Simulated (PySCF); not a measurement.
# C₅H₈Si: core binding energies at several levels of theory, part 3 of 4

PySCF 2.14.0. Atoms count from 0. The steps go on from the part before.

### 6 X-ray photoelectron lines: HF, X2C

The job: settings as JSON, then the geometry in Å.

```
{"job": {"kind": "xps", "xc": "HF"}, "charge": 0, "multiplicity": 1}
C      2.747495     0.389753     1.472250
C      1.679399     0.217259     0.918588
C      0.442072     0.066726     0.228477
Si     0.104101     1.282146    -1.185625
C     -0.436575    -0.898765     0.582068
C     -1.755988    -1.156770    -0.054151
H      3.689171     0.528820     1.969472
H      1.272764     2.195073    -1.329062
H     -0.111234     0.552316    -2.473503
H     -1.122717     2.091473    -0.906745
H     -0.164337    -1.560769     1.414405
H     -1.804137    -2.186546    -0.446934
H     -2.568652    -1.070134     0.686898
H     -1.977176    -0.467345    -0.881916
```

Method: delta-SCF UKS HF, pcX-2 on the ionised atom, pcseg-1 elsewhere, spin-free X2C.

The log of the run:

```text
ground state, core basis on atom 0 (C), 159 functions
  cycle   1  E = -483.33413205  |g| = 4.31e-01
  cycle   2  E = -483.40536842  |g| = 1.56e-01
  cycle   3  E = -483.41251560  |g| = 8.32e-02
  cycle   4  E = -483.41462395  |g| = 1.81e-02
  cycle   5  E = -483.41471443  |g| = 4.98e-03
  cycle   6  E = -483.41472431  |g| = 1.45e-03
  cycle   7  E = -483.41472534  |g| = 4.55e-04
  E(ground) = -483.41472534 Eh
hole in C 1s of atom 0
  cycle   1  E = -472.18336522  |g| = 1.49e+00
  cycle   2  E = -472.43064688  |g| = 9.69e-01
  cycle   3  E = -472.74841065  |g| = 1.89e-01
  cycle   4  E = -472.76466591  |g| = 5.61e-02
  cycle   5  E = -472.76705123  |g| = 2.72e-02
  cycle   6  E = -472.76868799  |g| = 2.28e-02
  cycle   7  E = -472.77073552  |g| = 1.93e-02
  cycle   8  E = -472.77393397  |g| = 1.35e-02
  cycle   9  E = -472.77547185  |g| = 6.20e-03
  cycle  10  E = -472.77558148  |g| = 5.34e-03
  cycle  11  E = -472.77574484  |g| = 4.19e-03
  cycle  12  E = -472.77592881  |g| = 3.00e-03
  cycle  13  E = -472.77605339  |g| = 1.80e-03
  cycle  14  E = -472.77607953  |g| = 8.66e-04
  cycle  15  E = -472.77608460  |g| = 4.99e-04
  E(ion) = -472.77608460 Eh   <S^2> = 1.1821   hole on atom = 1.000   binding energy = 289.492 eV
ground state, core basis on atom 1 (C), 159 functions
  cycle   1  E = -483.41592044  |g| = 2.72e-02
  cycle   2  E = -483.41599196  |g| = 9.51e-03
  cycle   3  E = -483.41600770  |g| = 5.87e-03
  cycle   4  E = -483.41601592  |g| = 4.09e-04
  E(ground) = -483.41601592 Eh
hole in C 1s of atom 1
  cycle   1  E = -472.17291078  |g| = 1.50e+00
  cycle   2  E = -472.37387974  |g| = 1.00e+00
  cycle   3  E = -472.71143893  |g| = 2.34e-01
  cycle   4  E = -472.73456949  |g| = 6.01e-02
  cycle   5  E = -472.73727096  |g| = 2.88e-02
  cycle   6  E = -472.73917328  |g| = 2.71e-02
  cycle   7  E = -472.74233113  |g| = 2.59e-02
  cycle   8  E = -472.74784516  |g| = 2.34e-02
  cycle   9  E = -472.75498582  |g| = 1.25e-02
  cycle  10  E = -472.75304862  |g| = 1.97e-02
  cycle  11  E = -472.75441005  |g| = 1.60e-02
  cycle  12  E = -472.75662868  |g| = 6.63e-03
  cycle  13  E = -472.75685329  |g| = 3.70e-03
  cycle  14  E = -472.75693353  |g| = 1.61e-03
  cycle  15  E = -472.75693654  |g| = 7.19e-04
  cycle  16  E = -472.75693928  |g| = 2.53e-04
  E(ion) = -472.75693928 Eh   <S^2> = 1.5402   hole on atom = 1.000   binding energy = 290.048 eV
ground state, core basis on atom 2 (C), 159 functions
  cycle   1  E = -483.41533656  |g| = 3.03e-02
  cycle   2  E = -483.41546081  |g| = 5.76e-03
  cycle   3  E = -483.41547024  |g| = 2.77e-03
  cycle   4  E = -483.41547221  |g| = 5.24e-04
  cycle   5  E = -483.41547236  |g| = 2.98e-04
  E(ground) = -483.41547236 Eh
hole in C 1s of atom 2
  cycle   1  E = -472.16479624  |g| = 1.51e+00
  cycle   2  E = -472.42665115  |g| = 9.43e-01
  cycle   3  E = -472.73478963  |g| = 1.75e-01
  cycle   4  E = -472.74817608  |g| = 6.38e-02
  cycle   5  E = -472.75058102  |g| = 2.28e-02
  cycle   6  E = -472.75154871  |g| = 1.56e-02
  cycle   7  E = -472.75240707  |g| = 1.17e-02
  cycle   8  E = -472.75322480  |g| = 9.72e-03
  cycle   9  E = -472.75383154  |g| = 7.72e-03
  cycle  10  E = -472.75448508  |g| = 6.37e-03
  cycle  11  E = -472.75483038  |g| = 5.50e-03
  cycle  12  E = -472.75519128  |g| = 4.61e-03
  cycle  13  E = -472.75556382  |g| = 3.20e-03
  cycle  14  E = -472.75569849  |g| = 2.14e-03
  cycle  15  E = -472.75574383  |g| = 1.43e-03
  cycle  16  E = -472.75576431  |g| = 8.27e-04
  cycle  17  E = -472.75576725  |g| = 5.02e-04
  cycle  18  E = -472.75576909  |g| = 2.83e-04
  E(ion) = -472.75576909 Eh   <S^2> = 1.1121   hole on atom = 1.000   binding energy = 290.065 eV
ground state, core basis on atom 3 (Si), 170 functions
  cycle   1  E = -483.47825620  |g| = 7.29e-02
  cycle   2  E = -483.47845537  |g| = 9.82e-03
  cycle   3  E = -483.47846954  |g| = 6.20e-03
  cycle   4  E = -483.47847925  |g| = 1.32e-03
  cycle   5  E = -483.47847989  |g| = 4.01e-04
  E(ground) = -483.47847989 Eh
hole in Si 1s of atom 3
  cycle   1  E = -414.53516369  |g| = 4.32e+00
  cycle   2  E = -415.48517275  |g| = 1.01e+00
  cycle   3  E = -415.58552091  |g| = 9.48e-02
  cycle   4  E = -415.58812093  |g| = 4.05e-02
  cycle   5  E = -415.58890888  |g| = 9.70e-03
  cycle   6  E = -415.58899383  |g| = 4.54e-03
  cycle   7  E = -415.58902767  |g| = 2.49e-03
  cycle   8  E = -415.58904236  |g| = 1.33e-03
  cycle   9  E = -415.58904863  |g| = 7.65e-04
  cycle  10  E = -415.58905122  |g| = 6.20e-04
  cycle  11  E = -415.58905282  |g| = 6.05e-04
  cycle  12  E = -415.58905356  |g| = 6.10e-04
  cycle  13  E = -415.58904780  |g| = 5.69e-04
  cycle  14  E = -415.58903726  |g| = 4.87e-04
  E(ion) = -415.58903726 Eh   <S^2> = 0.7551   hole on atom = 1.000   binding energy = 1847.366 eV
hole in Si 2p of atom 3
  cycle   1  E = -479.24694332  |g| = 1.20e+00
  cycle   2  E = -479.53694355  |g| = 4.01e-01
  cycle   3  E = -479.56815289  |g| = 4.80e-02
  cycle   4  E = -479.56912624  |g| = 3.10e-02
  cycle   5  E = -479.56966182  |g| = 8.51e-03
  cycle   6  E = -479.56977213  |g| = 4.98e-03
  cycle   7  E = -479.56982880  |g| = 2.49e-03
  cycle   8  E = -479.56984397  |g| = 1.08e-03
  cycle   9  E = -479.56984736  |g| = 5.40e-04
  cycle  10  E = -479.56984842  |g| = 4.19e-04
  E(ion) = -479.56984842 Eh   <S^2> = 0.7613   hole on atom = 1.002   binding energy = 106.359 eV
  2p3/2 = 106.156 eV   2p1/2 = 106.750 eV
ground state, core basis on atom 4 (C), 159 functions
  cycle   1  E = -483.41366316  |g| = 3.00e-02
  cycle   2  E = -483.41379979  |g| = 6.12e-03
  cycle   3  E = -483.41381050  |g| = 3.49e-03
  cycle   4  E = -483.41381395  |g| = 6.30e-04
  cycle   5  E = -483.41381420  |g| = 3.16e-04
  E(ground) = -483.41381420 Eh
hole in C 1s of atom 4
  cycle   1  E = -472.14240563  |g| = 1.50e+00
  cycle   2  E = -472.38351528  |g| = 9.95e-01
  cycle   3  E = -472.72931360  |g| = 1.42e-01
  cycle   4  E = -472.74131416  |g| = 4.14e-02
  cycle   5  E = -472.74331510  |g| = 2.64e-02
  cycle   6  E = -472.74487880  |g| = 1.97e-02
  cycle   7  E = -472.74606467  |g| = 1.57e-02
  cycle   8  E = -472.74739359  |g| = 1.39e-02
  cycle   9  E = -472.74914388  |g| = 1.12e-02
  cycle  10  E = -472.75052681  |g| = 8.96e-03
  cycle  11  E = -472.75122534  |g| = 7.40e-03
  cycle  12  E = -472.75178002  |g| = 5.75e-03
  cycle  13  E = -472.75206249  |g| = 4.38e-03
  cycle  14  E = -472.75225590  |g| = 2.96e-03
  cycle  15  E = -472.75230551  |g| = 2.29e-03
  cycle  16  E = -472.75235842  |g| = 1.23e-03
  cycle  17  E = -472.75236711  |g| = 6.19e-04
  cycle  18  E = -472.75236935  |g| = 3.74e-04
  E(ion) = -472.75236935 Eh   <S^2> = 1.2827   hole on atom = 1.000   binding energy = 290.113 eV
ground state, core basis on atom 5 (C), 159 functions
  cycle   1  E = -483.41022000  |g| = 2.41e-02
  cycle   2  E = -483.41027515  |g| = 4.46e-03
  cycle   3  E = -483.41028061  |g| = 2.37e-03
  cycle   4  E = -483.41028210  |g| = 4.59e-04
  E(ground) = -483.41028210 Eh
hole in C 1s of atom 5
  cycle   1  E = -472.16196175  |g| = 1.49e+00
  cycle   2  E = -472.52877763  |g| = 7.40e-01
  cycle   3  E = -472.71030241  |g| = 1.06e-01
  cycle   4  E = -472.71534622  |g| = 3.24e-02
  cycle   5  E = -472.71603846  |g| = 1.72e-02
  cycle   6  E = -472.71654482  |g| = 1.04e-02
  cycle   7  E = -472.71675894  |g| = 5.19e-03
  cycle   8  E = -472.71682467  |g| = 2.68e-03
  cycle   9  E = -472.71684809  |g| = 2.27e-03
  cycle  10  E = -472.71686486  |g| = 2.30e-03
  cycle  11  E = -472.71684638  |g| = 2.21e-03
  cycle  12  E = -472.71674457  |g| = 1.58e-03
  cycle  13  E = -472.71669833  |g| = 1.08e-03
  cycle  14  E = -472.71669512  |g| = 9.00e-04
  cycle  15  E = -472.71669735  |g| = 7.64e-04
  cycle  16  E = -472.71670275  |g| = 5.19e-04
  cycle  17  E = -472.71670614  |g| = 2.99e-04
  E(ion) = -472.71670614 Eh   <S^2> = 0.7901   hole on atom = 1.000   binding energy = 290.987 eV
```

Run time: 44 s. Hardware: 1 thread of Arm Neoverse V2, shared host; peak memory 0.56 GiB.

The holes in one table. −ε is the ground-state orbital energy:

| hole | stands for | environment | ΔSCF (eV; 2p as the shell's mean) | −ε (eV) | ⟨S²⟩ |
| --- | --- | --- | --- | --- | --- |
| C1s on C0 | C0 | terminal alkyne carbon | 289.49 (doubtful) | 305.6 | 1.182 |
| C1s on C1 | C1 | alkyne carbon | 290.05 (doubtful) | 305.9 | 1.540 |
| C1s on C2 | C2 | fully substituted alkene carbon | 290.07 (doubtful) | 306.2 | 1.112 |
| Si1s on Si3 | Si3 | silicon bonded to C, 3 H | 1847.37 | 1876.0 | 0.755 |
| Si2p on Si3 | Si3 | silicon bonded to C, 3 H | 106.35 | 115.1 | 0.761 |
| C1s on C4 | C4 | alkene CH | 290.11 (doubtful) | 306.7 | 1.283 |
| C1s on C5 | C5 | allylic methyl carbon | 290.99 | 306.1 | 0.790 |

Doubtful: the ion did not converge, its hole moved, or its ⟨S²⟩ is well above 0.75.

With the spin-orbit splitting: Si3 2p3/2 106.16, 2p1/2 106.75 eV. The table gives each 2p level as the mean over the whole 2p shell (two parts 2p3/2, one part 2p1/2), which differs a little from the single hole in the log.

### 7 X-ray photoelectron lines: SCAN, X2C

The job, as its differences from that of step 6:

```diff
@@ -1,2 +1,2 @@
-{"job": {"kind": "xps", "xc": "HF"}, "charge": 0, "multiplicity": 1}
+{"job": {"kind": "xps", "basis": "pcX-1"}, "charge": 0, "multiplicity": 1}
 C      2.747495     0.389753     1.472250
```

Method: delta-SCF UKS SCAN, pcX-1 on the ionised atom, pcseg-1 elsewhere, spin-free X2C.

The log of the run:

```text
ground state, core basis on atom 0 (C), 138 functions
  cycle   1  E = -485.14645007  |g| = 4.57e-01
  cycle   2  E = -485.13217029  |g| = 4.97e-01
  cycle   3  E = -485.20235810  |g| = 1.15e-01
  cycle   4  E = -485.20484794  |g| = 6.58e-02
  cycle   5  E = -485.20589253  |g| = 1.75e-02
  cycle   6  E = -485.20596551  |g| = 8.60e-03
  cycle   7  E = -485.20598936  |g| = 1.38e-03
  cycle   8  E = -485.20598877  |g| = 5.83e-04
  cycle   9  E = -485.20598804  |g| = 1.03e-04
  E(ground) = -485.24694141 Eh
hole in C 1s of atom 0
  cycle   1  E = -473.96925053  |g| = 1.50e+00
  cycle   2  E = -472.31162061  |g| = 2.16e+00
  cycle   3  E = -474.30933783  |g| = 6.36e-01
  cycle   4  E = -474.45048649  |g| = 4.07e-01
  cycle   5  E = -474.54344221  |g| = 1.55e-01
  cycle   6  E = -474.55298515  |g| = 7.88e-02
  cycle   7  E = -474.55649397  |g| = 1.83e-02
  cycle   8  E = -474.55676549  |g| = 1.14e-02
  cycle   9  E = -474.55688147  |g| = 6.26e-03
  cycle  10  E = -474.55697500  |g| = 5.30e-03
  cycle  11  E = -474.55700959  |g| = 1.94e-03
  cycle  12  E = -474.55701723  |g| = 8.51e-04
  cycle  13  E = -474.55701766  |g| = 3.80e-04
  E(ion) = -474.59701517 Eh   <S^2> = 0.8289   hole on atom = 1.000   binding energy = 289.799 eV
ground state, core basis on atom 1 (C), 138 functions
  cycle   1  E = -485.20425321  |g| = 6.37e-02
  cycle   2  E = -485.19663987  |g| = 1.78e-01
  cycle   3  E = -485.20521237  |g| = 1.08e-02
  cycle   4  E = -485.20523837  |g| = 5.18e-03
  cycle   5  E = -485.20524707  |g| = 7.73e-04
  cycle   6  E = -485.20524726  |g| = 6.46e-04
  cycle   7  E = -485.20524624  |g| = 1.12e-04
  E(ground) = -485.24628219 Eh
hole in C 1s of atom 1
  cycle   1  E = -473.95649985  |g| = 1.51e+00
  cycle   2  E = -472.78999778  |g| = 2.04e+00
  cycle   3  E = -474.29407125  |g| = 7.03e-01
  cycle   4  E = -474.43379801  |g| = 4.17e-01
  cycle   5  E = -474.50736666  |g| = 1.78e-01
  cycle   6  E = -474.52366468  |g| = 8.94e-02
  cycle   7  E = -474.52847606  |g| = 2.32e-02
  cycle   8  E = -474.52903211  |g| = 1.11e-02
  cycle   9  E = -474.52940407  |g| = 8.00e-03
  cycle  10  E = -474.52973782  |g| = 5.56e-03
  cycle  11  E = -474.52987115  |g| = 3.94e-03
  cycle  12  E = -474.52992651  |g| = 2.36e-03
  cycle  13  E = -474.52994801  |g| = 1.36e-03
  cycle  14  E = -474.52995330  |g| = 7.34e-04
  cycle  15  E = -474.52995462  |g| = 8.62e-04
  cycle  16  E = -474.52995434  |g| = 2.57e-04
  E(ion) = -474.56964764 Eh   <S^2> = 0.8962   hole on atom = 1.000   binding energy = 290.526 eV
ground state, core basis on atom 2 (C), 138 functions
  cycle   1  E = -485.20421929  |g| = 4.82e-02
  cycle   2  E = -485.20223807  |g| = 9.70e-02
  cycle   3  E = -485.20457420  |g| = 2.47e-02
  cycle   4  E = -485.20474526  |g| = 5.98e-03
  cycle   5  E = -485.20475256  |g| = 3.21e-03
  cycle   6  E = -485.20475619  |g| = 6.95e-04
  cycle   7  E = -485.20475624  |g| = 1.11e-04
  E(ground) = -485.24542210 Eh
hole in C 1s of atom 2
  cycle   1  E = -473.93894041  |g| = 1.52e+00
  cycle   2  E = -472.65958906  |g| = 2.12e+00
  cycle   3  E = -474.25047844  |g| = 7.25e-01
  cycle   4  E = -474.36346893  |g| = 5.32e-01
  cycle   5  E = -474.51292703  |g| = 1.63e-01
  cycle   6  E = -474.52448676  |g| = 7.29e-02
  cycle   7  E = -474.52763108  |g| = 1.81e-02
  cycle   8  E = -474.52787386  |g| = 7.05e-03
  cycle   9  E = -474.52796724  |g| = 4.47e-03
  cycle  10  E = -474.52803866  |g| = 3.88e-03
  cycle  11  E = -474.52809699  |g| = 3.26e-03
  cycle  12  E = -474.52817028  |g| = 1.99e-03
  cycle  13  E = -474.52819694  |g| = 1.04e-03
  cycle  14  E = -474.52819970  |g| = 4.13e-04
  E(ion) = -474.56800822 Eh   <S^2> = 0.8368   hole on atom = 1.000   binding energy = 290.547 eV
ground state, core basis on atom 3 (Si), 150 functions
  cycle   1  E = -485.30079025  |g| = 1.82e-01
  cycle   2  E = -485.29998472  |g| = 6.93e-02
  cycle   3  E = -485.29743901  |g| = 1.17e-01
  cycle   4  E = -485.30106091  |g| = 1.98e-02
  cycle   5  E = -485.30113121  |g| = 9.60e-03
  cycle   6  E = -485.30115579  |g| = 2.89e-03
  cycle   7  E = -485.30115884  |g| = 1.84e-04
  E(ground) = -485.29985335 Eh
hole in Si 1s of atom 3
  cycle   1  E = -416.37372219  |g| = 4.35e+00
  cycle   2  E = -416.29599558  |g| = 2.16e+00
  cycle   3  E = -416.75847065  |g| = 1.04e+00
  cycle   4  E = -417.19984059  |g| = 6.62e-01
  cycle   5  E = -417.38462994  |g| = 2.98e-01
  cycle   6  E = -417.42558969  |g| = 1.21e-01
  cycle   7  E = -417.43289468  |g| = 5.25e-02
  cycle   8  E = -417.43463500  |g| = 8.48e-03
  cycle   9  E = -417.43467864  |g| = 3.03e-03
  cycle  10  E = -417.43468441  |g| = 1.00e-03
  cycle  11  E = -417.43468503  |g| = 3.90e-04
  E(ion) = -417.44210991 Eh   <S^2> = 0.7524   hole on atom = 1.000   binding energy = 1846.503 eV
hole in Si 2p of atom 3
  cycle   1  E = -481.03014496  |g| = 1.23e+00
  cycle   2  E = -480.81947419  |g| = 1.12e+00
  cycle   3  E = -481.23040986  |g| = 4.60e-01
  cycle   4  E = -481.32438537  |g| = 2.46e-01
  cycle   5  E = -481.35023404  |g| = 9.89e-02
  cycle   6  E = -481.35400794  |g| = 5.55e-02
  cycle   7  E = -481.35587473  |g| = 1.18e-02
  cycle   8  E = -481.35596859  |g| = 2.44e-03
  cycle   9  E = -481.35597261  |g| = 8.64e-04
  cycle  10  E = -481.35597324  |g| = 3.92e-04
  E(ion) = -481.36631173 Eh   <S^2> = 0.7520   hole on atom = 1.002   binding energy = 107.037 eV
  2p3/2 = 106.836 eV   2p1/2 = 107.456 eV
ground state, core basis on atom 4 (C), 138 functions
  cycle   1  E = -485.20386756  |g| = 4.88e-02
  cycle   2  E = -485.20218818  |g| = 8.96e-02
  cycle   3  E = -485.20439905  |g| = 1.91e-02
  cycle   4  E = -485.20450575  |g| = 5.73e-03
  cycle   5  E = -485.20450966  |g| = 4.65e-03
  cycle   6  E = -485.20451592  |g| = 7.82e-04
  cycle   7  E = -485.20451688  |g| = 1.29e-04
  E(ground) = -485.24508880 Eh
hole in C 1s of atom 4
  cycle   1  E = -473.93321415  |g| = 1.51e+00
  cycle   2  E = -472.40867760  |g| = 2.19e+00
  cycle   3  E = -474.22559831  |g| = 7.20e-01
  cycle   4  E = -474.30722101  |g| = 5.92e-01
  cycle   5  E = -474.50528098  |g| = 2.27e-01
  cycle   6  E = -474.53120304  |g| = 5.35e-02
  cycle   7  E = -474.53322916  |g| = 1.35e-02
  cycle   8  E = -474.53340593  |g| = 8.72e-03
  cycle   9  E = -474.53349643  |g| = 5.19e-03
  cycle  10  E = -474.53358572  |g| = 4.59e-03
  cycle  11  E = -474.53364309  |g| = 2.68e-03
  cycle  12  E = -474.53367259  |g| = 1.46e-03
  cycle  13  E = -474.53367600  |g| = 5.79e-04
  cycle  14  E = -474.53367773  |g| = 2.64e-04
  E(ion) = -474.57343107 Eh   <S^2> = 0.8412   hole on atom = 1.000   binding energy = 290.391 eV
ground state, core basis on atom 5 (C), 138 functions
  cycle   1  E = -485.20296635  |g| = 4.61e-02
  cycle   2  E = -485.20168384  |g| = 7.93e-02
  cycle   3  E = -485.20334007  |g| = 2.07e-02
  cycle   4  E = -485.20346296  |g| = 6.37e-03
  cycle   5  E = -485.20346683  |g| = 5.29e-03
  cycle   6  E = -485.20347336  |g| = 3.55e-04
  E(ground) = -485.24388591 Eh
hole in C 1s of atom 5
  cycle   1  E = -473.94879910  |g| = 1.50e+00
  cycle   2  E = -473.00299823  |g| = 1.90e+00
  cycle   3  E = -474.28370816  |g| = 5.93e-01
  cycle   4  E = -474.29961228  |g| = 5.69e-01
  cycle   5  E = -474.49722163  |g| = 1.52e-01
  cycle   6  E = -474.50013138  |g| = 1.37e-01
  cycle   7  E = -474.50990989  |g| = 1.55e-02
  cycle   8  E = -474.51004775  |g| = 5.39e-03
  cycle   9  E = -474.51007605  |g| = 2.05e-03
  cycle  10  E = -474.51008859  |g| = 1.72e-03
  cycle  11  E = -474.51009784  |g| = 1.56e-03
  cycle  12  E = -474.51010957  |g| = 1.43e-03
  cycle  13  E = -474.51012837  |g| = 1.32e-03
  cycle  14  E = -474.51017190  |g| = 1.12e-03
  cycle  15  E = -474.51017500  |g| = 8.40e-04
  cycle  16  E = -474.51018553  |g| = 5.76e-04
  cycle  17  E = -474.51018731  |g| = 7.94e-04
  cycle  18  E = -474.51018835  |g| = 6.15e-04
  cycle  19  E = -474.51018783  |g| = 4.85e-04
  E(ion) = -474.54968934 Eh   <S^2> = 0.7868   hole on atom = 1.000   binding energy = 291.004 eV
```

It took 48 s on 1 thread of Arm Neoverse V2, shared host; peak memory 0.56 GiB.

The holes in one table. −ε is the ground-state orbital energy:

| hole | stands for | environment | ΔSCF (eV; 2p as the shell's mean) | −ε (eV) | ⟨S²⟩ |
| --- | --- | --- | --- | --- | --- |
| C1s on C0 | C0 | terminal alkyne carbon | 289.80 | 273.4 | 0.829 |
| C1s on C1 | C1 | alkyne carbon | 290.53 (doubtful) | 273.7 | 0.896 |
| C1s on C2 | C2 | fully substituted alkene carbon | 290.55 | 274.2 | 0.837 |
| Si1s on Si3 | Si3 | silicon bonded to C, 3 H | 1846.50 | 1793.4 | 0.752 |
| Si2p on Si3 | Si3 | silicon bonded to C, 3 H | 107.04 | 96.3 | 0.752 |
| C1s on C4 | C4 | alkene CH | 290.39 | 274.3 | 0.841 |
| C1s on C5 | C5 | allylic methyl carbon | 291.00 | 273.9 | 0.787 |

Doubtful: the ion did not converge, its hole moved, or its ⟨S²⟩ is well above 0.75. Rows just under that mark are hardly safer.

With the spin-orbit splitting: Si3 2p3/2 106.84, 2p1/2 107.46 eV. The table gives each 2p level as the mean over the whole 2p shell (two parts 2p3/2, one part 2p1/2), which differs a little from the single hole in the log.

[end of part 3 of 4]
